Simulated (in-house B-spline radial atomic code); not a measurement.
# Cn³⁺: excited configurations

Aim: the energies of several excited configurations of Cn³⁺ above a reference configuration, each from its own self-consistent run.

The numbers are computed with in-house B-spline radial atomic code version 1 (scalar-relativistic (spin-free one-electron X2C) PBE0, spin-polarised, spherical density, exact exchange averaged over the configuration, Fermi nucleus, basis-set limit), except any that are marked as measured or tabulated.

**1. The atom as given**

- element: copernicium (Z = 112)
- charge: +3
- electrons: 109
- configuration: [Rn] 5f14 6d7 7s2
- Hamiltonian: scalar-relativistic (X2C)
- nucleus: Fermi, rms radius 6.072 fm

Outer shells as boxes (Hund's rule):

[Rn] 5f14 6d7 7s2
```
[Rn] core
5f [↑↓][↑↓][↑↓][↑↓][↑↓][↑↓][↑↓]
6d [↑↓][↑↓][↑ ][↑ ][↑ ]
7s [↑↓]
```

Where spins are not typed, each open shell is filled with up spins first.

The configuration is taken from the isoelectronic series, and need not be the lowest at this charge.

Input settings:

```ini
Z = 112
electrons = 109.0
configuration = [Rn] 5f14 6d7 7s2
hamiltonian = x2c
method = pbe0
spin_polarised = True
nucleus = fermi
rms_radius = 6.071585889341805
mass_number = 285
atomic_mass = 285.177227
speed_of_light = 137.035999084
exact_exchange = averaged over the configuration
```

This reference run was done before. Its total energy is -47022.188442 hartree, and its levels are (the highest eight at most):

```
orbital  occupation  energy (eV)  <r> (bohr)
  5f up           7      -114.58      0.7103
5f down           7      -114.09      0.7075
  6p up           3      -104.82       1.148
6p down           3      -102.22       1.142
  6d up           5      -45.219       1.562
6d down           2      -42.974       1.574
  7s up           1      -41.100       2.103
7s down           1      -39.366       2.139
```

**2. [Xe] 4f14 5d10 5f14 6s2 6p5 6d8 7s2**

Changes to the settings of step 1:

```diff
@@ -2,3 +2,3 @@
 electrons = 109.0
-configuration = [Rn] 5f14 6d7 7s2
+configuration = [Xe] 4f14 5d10 5f14 6s2 6p5 6d8 7s2
 hamiltonian = x2c
```

On the command line:

```sh
$ python run_scf.py task.json out
```

The settings of every run stand in task.json; they run in order.

Results of the run (chosen fields of its result record, rounded):

```text
status: converged
iterations: 10
energy [hartree]: {"total": -47020.0184836, "kinetic": 67107.541185, "nuclear": -130145.246997, "coulomb": 16733.6663062, "exact_exchange": -175.128023772, "xc": -540.850953869}
orbitals [hartree, bohr; first row names the columns]:
  - ["name", "occ", "eps", "<r>"]
  - ["1s up", 1.0, -7029.2381, 0.0087509]
  - ["1s down", 1.0, -7029.2335, 0.0087509]
  - ["2s up", 1.0, -1432.4685, 0.039912]
  - ["2s down", 1.0, -1432.4615, 0.039912]
  - ["2p up", 3.0, -1095.9898, 0.040305]
  - ["2p down", 3.0, -1095.9811, 0.040305]
  - ["3s up", 1.0, -385.85359, 0.10665]
  - ["3s down", 1.0, -385.84877, 0.10665]
  - ["3p up", 3.0, -295.69386, 0.11532]
  - ["3p down", 3.0, -295.68849, 0.11532]
  - ["3d up", 5.0, -233.38856, 0.10814]
  - ["3d down", 5.0, -233.38263, 0.10814]
  - ["4s up", 1.0, -111.59923, 0.2292]
  - ["4s down", 1.0, -111.58981, 0.2292]
  - ["4p up", 3.0, -82.197773, 0.25503]
  - ["4p down", 3.0, -82.188757, 0.25503]
  - ["4d up", 5.0, -58.787813, 0.26605]
  - ["4d down", 5.0, -58.778791, 0.26604]
  - ["5s up", 1.0, -30.089742, 0.45458]
  - ["5s down", 1.0, -30.068406, 0.45466]
  - ["5p up", 3.0, -20.243104, 0.52101]
  - ["5p down", 3.0, -20.223682, 0.52119]
  - ["4f up", 7.0, -38.212078, 0.25294]
  - ["4f down", 7.0, -38.205343, 0.25292]
  - ["5d up", 5.0, -11.782072, 0.59298]
  - ["5d down", 5.0, -11.762914, 0.59261]
  - ["5f up", 7.0, -4.319252, 0.70869]
  - ["5f down", 7.0, -4.2913458, 0.70559]
  - ["6s up", 1.0, -6.649156, 0.93008]
  - ["6s down", 1.0, -6.5504152, 0.92577]
  - ["6p up", 3.0, -3.9286487, 1.1413]
  - ["6p down", 2.0, -3.8183902, 1.1389]
  - ["6d up", 5.0, -1.7026746, 1.5414]
  - ["6d down", 3.0, -1.6149276, 1.5631]
  - ["7s up", 1.0, -1.5235999, 2.0875]
  - ["7s down", 1.0, -1.4743589, 2.12]
sum_r [bohr^k]: {"-1": 1264.621, "1": 54.54087, "2": 57.87516}
energy_minus_base [hartree]: 2.16995787
```

Wall time 0.82 s (1 thread, shared host).

energy_minus_base is the energy less that of the reference run.

**3. Run with [Xe] 4f14 5d10 5f14 6s2 6p5 6d7 7s2 8s1**

Changes to the settings of step 2:

```diff
@@ -2,3 +2,3 @@
 electrons = 109.0
-configuration = [Xe] 4f14 5d10 5f14 6s2 6p5 6d8 7s2
+configuration = [Xe] 4f14 5d10 5f14 6s2 6p5 6d7 7s2 8s1
 hamiltonian = x2c
```

Results of the run:

```text
status: converged
iterations: 11
energy [hartree]: {"total": -47018.9865691, "kinetic": 67107.3591272, "nuclear": -130113.64812, "coulomb": 16702.919158, "exact_exchange": -175.049847014, "xc": -540.566887048}
orbitals [hartree, bohr; first row names the columns]:
  - ["name", "occ", "eps", "<r>"]
  - ["1s up", 1.0, -7029.5278, 0.0087509]
  - ["1s down", 1.0, -7029.5224, 0.0087509]
  - ["2s up", 1.0, -1432.7639, 0.039912]
  - ["2s down", 1.0, -1432.7541, 0.039912]
  - ["2p up", 3.0, -1096.2853, 0.040305]
  - ["2p down", 3.0, -1096.2739, 0.040305]
  - ["3s up", 1.0, -386.14605, 0.10665]
  - ["3s down", 1.0, -386.13991, 0.10665]
  - ["3p up", 3.0, -295.98596, 0.11532]
  - ["3p down", 3.0, -295.97938, 0.11532]
  - ["3d up", 5.0, -233.6815, 0.10814]
  - ["3d down", 5.0, -233.67344, 0.10814]
  - ["4s up", 1.0, -111.89071, 0.2292]
  - ["4s down", 1.0, -111.87848, 0.2292]
  - ["4p up", 3.0, -82.488636, 0.25503]
  - ["4p down", 3.0, -82.477271, 0.25503]
  - ["4d up", 5.0, -59.078792, 0.26604]
  - ["4d down", 5.0, -59.066768, 0.26604]
  - ["5s up", 1.0, -30.380609, 0.45456]
  - ["5s down", 1.0, -30.352848, 0.45465]
  - ["5p up", 3.0, -20.532729, 0.52098]
  - ["5p down", 3.0, -20.507603, 0.52119]
  - ["4f up", 7.0, -38.502705, 0.25293]
  - ["4f down", 7.0, -38.493806, 0.25292]
  - ["5d up", 5.0, -12.07112, 0.59294]
  - ["5d down", 5.0, -12.046025, 0.59251]
  - ["5f up", 7.0, -4.6071487, 0.70828]
  - ["5f down", 7.0, -4.5713632, 0.70417]
  - ["6s up", 1.0, -6.9388542, 0.92914]
  - ["6s down", 1.0, -6.8180876, 0.92333]
  - ["6p up", 3.0, -4.2098658, 1.1365]
  - ["6p down", 2.0, -4.0612141, 1.1315]
  - ["6d up", 5.0, -1.9497955, 1.5062]
  - ["6d down", 2.0, -1.8258259, 1.5269]
  - ["7s up", 1.0, -1.7127164, 2.0209]
  - ["7s down", 1.0, -1.6312823, 2.0632]
  - ["8s up", 1.0, -0.6888749, 4.226]
sum_r [bohr^k]: {"-1": 1264.342, "1": 56.7862, "2": 73.08454}
energy_minus_base [hartree]: 3.20187239
```

Wall time 0.9 s (1 thread, shared host).

**4. Run with [Rn] 5f13 6d7 7s2 8p1**

Changes to the settings of step 3:

```diff
@@ -2,3 +2,3 @@
 electrons = 109.0
-configuration = [Xe] 4f14 5d10 5f14 6s2 6p5 6d7 7s2 8s1
+configuration = [Rn] 5f13 6d7 7s2 8p1
 hamiltonian = x2c
```

Results of the run:

```text
status: converged
iterations: 10
energy [hartree]: {"total": -47018.3374053, "kinetic": 67109.4479453, "nuclear": -130088.551456, "coulomb": 16675.8400688, "exact_exchange": -174.869148972, "xc": -540.204814095}
orbitals [hartree, bohr; first row names the columns]:
  - ["name", "occ", "eps", "<r>"]
  - ["1s up", 1.0, -7029.7579, 0.0087509]
  - ["1s down", 1.0, -7029.7578, 0.0087509]
  - ["2s up", 1.0, -1433.0397, 0.039913]
  - ["2s down", 1.0, -1433.0321, 0.039913]
  - ["2p up", 3.0, -1096.561, 0.040306]
  - ["2p down", 3.0, -1096.553, 0.040305]
  - ["3s up", 1.0, -386.46869, 0.10665]
  - ["3s down", 1.0, -386.4535, 0.10665]
  - ["3p up", 3.0, -296.30975, 0.11533]
  - ["3p down", 3.0, -296.29237, 0.11532]
  - ["3d up", 5.0, -234.0051, 0.10814]
  - ["3d down", 5.0, -233.98559, 0.10814]
  - ["4s up", 1.0, -112.20029, 0.22918]
  - ["4s down", 1.0, -112.18563, 0.22919]
  - ["4p up", 3.0, -82.793975, 0.25501]
  - ["4p down", 3.0, -82.781619, 0.255]
  - ["4d up", 5.0, -59.383626, 0.26601]
  - ["4d down", 5.0, -59.36815, 0.266]
  - ["5s up", 1.0, -30.67267, 0.45429]
  - ["5s down", 1.0, -30.621612, 0.45417]
  - ["5p up", 3.0, -20.810299, 0.52022]
  - ["5p down", 3.0, -20.751153, 0.52016]
  - ["4f up", 7.0, -38.815304, 0.25287]
  - ["4f down", 7.0, -38.795139, 0.25293]
  - ["5d up", 5.0, -12.325647, 0.59094]
  - ["5d down", 5.0, -12.257019, 0.59092]
  - ["6s up", 1.0, -7.073058, 0.92333]
  - ["6s down", 1.0, -6.9912014, 0.92009]
  - ["6p up", 3.0, -4.2998169, 1.1278]
  - ["6p down", 3.0, -4.1821181, 1.1236]
  - ["5f up", 7.0, -4.8234647, 0.70094]
  - ["5f down", 6.0, -4.7662536, 0.69905]
  - ["6d up", 5.0, -2.0049656, 1.4932]
  - ["6d down", 2.0, -1.9101545, 1.5049]
  - ["7s up", 1.0, -1.7552183, 2.0089]
  - ["7s down", 1.0, -1.6837379, 2.0464]
  - ["8p up", 1.0, -0.53580575, 5.1884]
sum_r [bohr^k]: {"-1": 1264.117, "1": 57.87158, "2": 83.13185}
energy_minus_base [hartree]: 3.8510362
```

It took 0.88 s on 1 thread, shared host.

**5. [Rn] 5f14 6d7 7s1 8f1**

Changes to the settings of step 4:

```diff
@@ -2,3 +2,3 @@
 electrons = 109.0
-configuration = [Rn] 5f13 6d7 7s2 8p1
+configuration = [Rn] 5f14 6d7 7s1 8f1
 hamiltonian = x2c
```

Results of the run:

```text
status: converged
iterations: 9
energy [hartree]: {"total": -47020.8763384, "kinetic": 67108.3887192, "nuclear": -130123.932529, "coulomb": 16710.6986161, "exact_exchange": -175.251825172, "xc": -540.779319607}
orbitals [hartree, bohr; first row names the columns]:
  - ["name", "occ", "eps", "<r>"]
  - ["1s up", 1.0, -7029.4198, 0.0087509]
  - ["1s down", 1.0, -7029.417, 0.0087509]
  - ["2s up", 1.0, -1432.6674, 0.039912]
  - ["2s down", 1.0, -1432.6596, 0.039912]
  - ["2p up", 3.0, -1096.1876, 0.040305]
  - ["2p down", 3.0, -1096.1805, 0.040305]
  - ["3s up", 1.0, -386.05766, 0.10665]
  - ["3s down", 1.0, -386.05383, 0.10665]
  - ["3p up", 3.0, -295.89774, 0.11533]
  - ["3p down", 3.0, -295.89447, 0.11532]
  - ["3d up", 5.0, -233.59369, 0.10814]
  - ["3d down", 5.0, -233.58802, 0.10814]
  - ["4s up", 1.0, -111.8037, 0.2292]
  - ["4s down", 1.0, -111.79594, 0.2292]
  - ["4p up", 3.0, -82.40217, 0.25503]
  - ["4p down", 3.0, -82.395897, 0.25503]
  - ["4d up", 5.0, -58.99263, 0.26605]
  - ["4d down", 5.0, -58.98462, 0.26605]
  - ["5s up", 1.0, -30.29531, 0.45459]
  - ["5s down", 1.0, -30.277797, 0.45465]
  - ["5p up", 3.0, -20.449041, 0.52103]
  - ["5p down", 3.0, -20.433769, 0.52108]
  - ["4f up", 7.0, -38.417183, 0.25294]
  - ["4f down", 7.0, -38.41136, 0.25293]
  - ["5d up", 5.0, -11.988683, 0.59309]
  - ["5d down", 5.0, -11.972829, 0.59307]
  - ["6s up", 1.0, -6.8690104, 0.93239]
  - ["6s down", 1.0, -6.8099057, 0.92811]
  - ["6p up", 3.0, -4.1690276, 1.1469]
  - ["6p down", 3.0, -4.0618088, 1.1364]
  - ["5f up", 7.0, -4.5298717, 0.71008]
  - ["5f down", 7.0, -4.5088811, 0.70708]
  - ["6d up", 5.0, -1.9669564, 1.5413]
  - ["6d down", 2.0, -1.8567078, 1.5407]
  - ["7s up", 1.0, -1.7842726, 2.051]
  - ["8f up", 1.0, -0.24033623, 10.281]
sum_r [bohr^k]: {"-1": 1264.423, "1": 62.23328, "2": 170.3662}
energy_minus_base [hartree]: 1.31210315
```

It took 0.85 s on 1 thread, shared host.

Radial density 4πr²n(r) and radial functions P(r) = rR(r):

```
r (bohr)      4πr²n  6d down    8f up
 0.00185      168.8   0.0002   0.0000
 0.00311      201.1   0.0007   0.0000
 0.00524      198.8   0.0025   0.0000
 0.00880      161.1   0.0087   0.0000
  0.0148      156.4   0.0284   0.0002
  0.0249      225.7   0.0819   0.0011
  0.0419      205.9   0.1834   0.0054
  0.0704      207.0   0.2423   0.0200
   0.118      195.7   0.0052   0.0491
   0.199      179.4  -0.3275   0.0550
   0.335      88.59   0.1532  -0.0282
   0.563      71.49   0.3895  -0.0937
   0.946      28.52  -0.6133   0.0224
    1.59      9.268  -0.8704   0.1910
    2.68     0.9849  -0.2985   0.1339
    4.50    0.06157  -0.0231  -0.2324
    7.57  0.0006453  -0.0002   0.0254
    12.7     0.1226   0.0000   0.3502
    21.4  0.0003020   0.0000   0.0174
    36.0  3.533e-11   0.0000   0.0000
```


X-ray form factor of the spherical density:

```
sinθ/λ (1/Å)  f (electrons)
           0        109.000
         0.1        104.514
         0.2         95.846
         0.3         85.859
         0.4         76.759
         0.6         62.492
         0.8         52.219
           1         44.661
         1.4         34.620
         1.8         27.844
         2.5         19.226
           4         11.975
           6          7.414
```

**6. Configuration [Rn] 5f14 6d7 7s1 8d1**

Changes to the settings of step 5:

```diff
@@ -2,3 +2,3 @@
 electrons = 109.0
-configuration = [Rn] 5f14 6d7 7s1 8f1
+configuration = [Rn] 5f14 6d7 7s1 8d1
 hamiltonian = x2c
```

Results of the run:

```text
status: converged
iterations: 11
energy [hartree]: {"total": -47021.0203337, "kinetic": 67108.529096, "nuclear": -130129.127009, "coulomb": 16715.6314078, "exact_exchange": -175.252388851, "xc": -540.801439502}
orbitals [hartree, bohr; first row names the columns]:
  - ["name", "occ", "eps", "<r>"]
  - ["1s up", 1.0, -7029.3733, 0.0087509]
  - ["1s down", 1.0, -7029.3705, 0.0087509]
  - ["2s up", 1.0, -1432.621, 0.039912]
  - ["2s down", 1.0, -1432.6131, 0.039912]
  - ["2p up", 3.0, -1096.1412, 0.040305]
  - ["2p down", 3.0, -1096.1341, 0.040305]
  - ["3s up", 1.0, -386.0118, 0.10665]
  - ["3s down", 1.0, -386.00799, 0.10665]
  - ["3p up", 3.0, -295.8519, 0.11533]
  - ["3p down", 3.0, -295.84866, 0.11532]
  - ["3d up", 5.0, -233.54784, 0.10814]
  - ["3d down", 5.0, -233.54214, 0.10814]
  - ["4s up", 1.0, -111.75804, 0.2292]
  - ["4s down", 1.0, -111.7502, 0.22921]
  - ["4p up", 3.0, -82.356516, 0.25503]
  - ["4p down", 3.0, -82.350174, 0.25503]
  - ["4d up", 5.0, -58.947004, 0.26605]
  - ["4d down", 5.0, -58.938897, 0.26605]
  - ["5s up", 1.0, -30.249832, 0.45459]
  - ["5s down", 1.0, -30.232213, 0.45465]
  - ["5p up", 3.0, -20.403558, 0.52103]
  - ["5p down", 3.0, -20.388215, 0.52108]
  - ["4f up", 7.0, -38.371533, 0.25294]
  - ["4f down", 7.0, -38.365692, 0.25293]
  - ["5d up", 5.0, -11.943233, 0.59309]
  - ["5d down", 5.0, -11.92729, 0.59307]
  - ["6s up", 1.0, -6.8243634, 0.93244]
  - ["6s down", 1.0, -6.7646057, 0.92817]
  - ["6p up", 3.0, -4.1248041, 1.1469]
  - ["6p down", 3.0, -4.0170039, 1.1366]
  - ["5f up", 7.0, -4.4845505, 0.71013]
  - ["5f down", 7.0, -4.4634307, 0.70711]
  - ["6d up", 5.0, -1.9228317, 1.5419]
  - ["6d down", 2.0, -1.8127467, 1.5413]
  - ["7s up", 1.0, -1.7413598, 2.0538]
  - ["8d up", 1.0, -0.37199661, 6.9833]
sum_r [bohr^k]: {"-1": 1264.469, "1": 58.94335, "2": 105.4496}
energy_minus_base [hartree]: 1.16810777
```

Wall time 0.93 s (1 thread, shared host).

**7. Run with [Xe] 4f14 5d10 5f14 6s2 6p5 6d7 7s2 7p1**

Changes to the settings of step 6:

```diff
@@ -2,3 +2,3 @@
 electrons = 109.0
-configuration = [Rn] 5f14 6d7 7s1 8d1
+configuration = [Xe] 4f14 5d10 5f14 6s2 6p5 6d7 7s2 7p1
 hamiltonian = x2c
```

Results of the run:

```text
status: converged
iterations: 10
energy [hartree]: {"total": -47019.3876014, "kinetic": 67107.4772131, "nuclear": -130126.363252, "coulomb": 16715.2215492, "exact_exchange": -175.045819592, "xc": -540.677291993}
orbitals [hartree, bohr; first row names the columns]:
  - ["name", "occ", "eps", "<r>"]
  - ["1s up", 1.0, -7029.4106, 0.0087509]
  - ["1s down", 1.0, -7029.4053, 0.0087509]
  - ["2s up", 1.0, -1432.648, 0.039912]
  - ["2s down", 1.0, -1432.6384, 0.039912]
  - ["2p up", 3.0, -1096.1696, 0.040305]
  - ["2p down", 3.0, -1096.1579, 0.040305]
  - ["3s up", 1.0, -386.03114, 0.10665]
  - ["3s down", 1.0, -386.02491, 0.10665]
  - ["3p up", 3.0, -295.8713, 0.11532]
  - ["3p down", 3.0, -295.86438, 0.11532]
  - ["3d up", 5.0, -233.56674, 0.10814]
  - ["3d down", 5.0, -233.55856, 0.10814]
  - ["4s up", 1.0, -111.77619, 0.2292]
  - ["4s down", 1.0, -111.76377, 0.2292]
  - ["4p up", 3.0, -82.374402, 0.25502]
  - ["4p down", 3.0, -82.36262, 0.25503]
  - ["4d up", 5.0, -58.964402, 0.26604]
  - ["4d down", 5.0, -58.952177, 0.26604]
  - ["5s up", 1.0, -30.266792, 0.45456]
  - ["5s down", 1.0, -30.238521, 0.45466]
  - ["5p up", 3.0, -20.419245, 0.52098]
  - ["5p down", 3.0, -20.393453, 0.52119]
  - ["4f up", 7.0, -38.388314, 0.25294]
  - ["4f down", 7.0, -38.379238, 0.25292]
  - ["5d up", 5.0, -11.957602, 0.59298]
  - ["5d down", 5.0, -11.932029, 0.59253]
  - ["5f up", 7.0, -4.494241, 0.70837]
  - ["5f down", 7.0, -4.4577113, 0.70425]
  - ["6s up", 1.0, -6.8278492, 0.92913]
  - ["6s down", 1.0, -6.704967, 0.92344]
  - ["6p up", 3.0, -4.0989675, 1.1369]
  - ["6p down", 2.0, -3.9489518, 1.1318]
  - ["6d up", 5.0, -1.8453301, 1.5192]
  - ["6d down", 2.0, -1.7168045, 1.5337]
  - ["7s up", 1.0, -1.6378311, 2.0558]
  - ["7s down", 1.0, -1.5328969, 2.0842]
  - ["7p up", 1.0, -1.0418194, 2.6647]
sum_r [bohr^k]: {"-1": 1264.453, "1": 55.36234, "2": 61.94213}
energy_minus_base [hartree]: 2.80084007
```

Wall time 0.91 s (1 thread, shared host).

**8. All configurations in order**

| net move | configuration | 2|M_S|+1 | energy above the reference (eV) | largest <r> (bohr) |
| --- | --- | --- | --- | --- |
| 7s → 8d | [Rn] 5f14 6d7 7s1 8d1 | 6 | 31.786 | 6.98 |
| 7s → 8f | [Rn] 5f14 6d7 7s1 8f1 | 6 | 35.704 | 10.3 |
| 6p → 6d | [Xe] 4f14 5d10 5f14 6s2 6p5 6d8 7s2 | 4 | 59.048 | 2.12 |
| 6p → 7p | [Xe] 4f14 5d10 5f14 6s2 6p5 6d7 7s2 7p1 | 6 | 76.215 | 2.66 |
| 6p → 8s | [Xe] 4f14 5d10 5f14 6s2 6p5 6d7 7s2 8s1 | 6 | 87.127 | 4.23 |
| 5f → 8p | [Rn] 5f13 6d7 7s2 8p1 | 6 | 104.79 | 5.19 |

The energies run from 31.786 eV (7s → 8d) to 104.79 eV (5f → 8p). 3 of them lie more than 60 % above minus the reference's highest level (39.366 eV), in the range where a state can decay by emitting an electron. The reference has 2|M_S|+1 = 4; 5 of the configurations differ from it in spin. These are spherical averages at the typed spins, not spectroscopic levels.
